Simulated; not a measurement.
What does this script print? It uses an electronic-structure code through its Python package.

Script `scan.py`:
```python
"""Potential curve of Br2H2OSi along one bond."""

import dft
import numpy as np

BASIS_SET = "def2-SVP"
FUNCTIONAL = "R2SCAN0"

geometry = (
    dft.Crystal.molecule()
    .atom("O", (0.5064, 1.1912, -0.345))
    .atom("Si", (0.0181, -0.1882, 0.373))
    .atom("Br", (0.9549, -1.8268, -0.7505))
    .atom("Br", (-2.0942, -0.3691, 0.1939))
    .atom("H", (0.2155, 1.2997, -1.3099))
    .atom("H", (0.4414, -0.1708, 1.7924))
)

symbols = [site.symbol for site in geometry.cartesian_sites]
start = np.array([site.position_ang for site in geometry.cartesian_sites])
axis = (start[5] - start[1]) / np.linalg.norm(start[5] - start[1])
moving = [5]
lengths, energies = [1.304, 1.363, 1.422, 1.481, 1.541, 1.6, 1.659, 1.748], []
for length in lengths:
    xyz = start.copy()
    xyz[moving] += (length - np.linalg.norm(start[5] - start[1])) * axis
    point = dft.Crystal.molecule()
    for symbol, place in zip(symbols, xyz):
        point = point.atom(symbol, place.tolist())
    setup = point.calculation()
    setup = setup.basis(gaussian=BASIS_SET)
    setup = setup.functional(FUNCTIONAL)
    setup = setup.accuracy("medium")
    r = setup.run(threads=1, pin="off").report
    energies.append(r["free_energy_ev"])
    print(f"r = {length:6.3f} A  E = {energies[-1]:.5f} eV  <S^2> = {abs(r['mean_field']['state']['spin_squared']):.3f}")

# quartic fit about the minimum
fit = np.polynomial.Polynomial.fit(lengths, np.array(energies) - min(energies), 4).convert()
roots = [r.real for r in fit.deriv().roots() if abs(r.imag) < 1e-9 and fit.deriv(2)(r.real) > 0]
r_e = min(roots, key=lambda r: abs(r - lengths[int(np.argmin(energies))]))
print(f"minimum of the fit at {r_e:.4f} A, force constant {fit.deriv(2)(r_e):.2f} eV/A^2")
```

```console
$ python scan.py
r =  1.304 A  E = -150029.46998 eV  <S^2> = 0.000
r =  1.363 A  E = -150029.68528 eV  <S^2> = 0.000
r =  1.422 A  E = -150029.79111 eV  <S^2> = 0.000
r =  1.481 A  E = -150029.81135 eV  <S^2> = 0.000
r =  1.541 A  E = -150029.76409 eV  <S^2> = 0.000
r =  1.600 A  E = -150029.66668 eV  <S^2> = 0.000
r =  1.659 A  E = -150029.53124 eV  <S^2> = 0.000
r =  1.748 A  E = -150029.27609 eV  <S^2> = 0.000
minimum of the fit at 1.4672 A, force constant 20.25 eV/A^2
```

Notes:
- These settings explore the input space; basis and method may be short of convergence.
- The rest of the molecule is held rigid at a force-field or estimated start geometry, and the basis set is modest; single-reference methods fail as a bond breaks.
- The orbitals are restricted, so S² is zero by construction.
- It ran for 66 s on 1 thread of Arm Neoverse V1, on a shared host, peak memory 0.34 GiB.
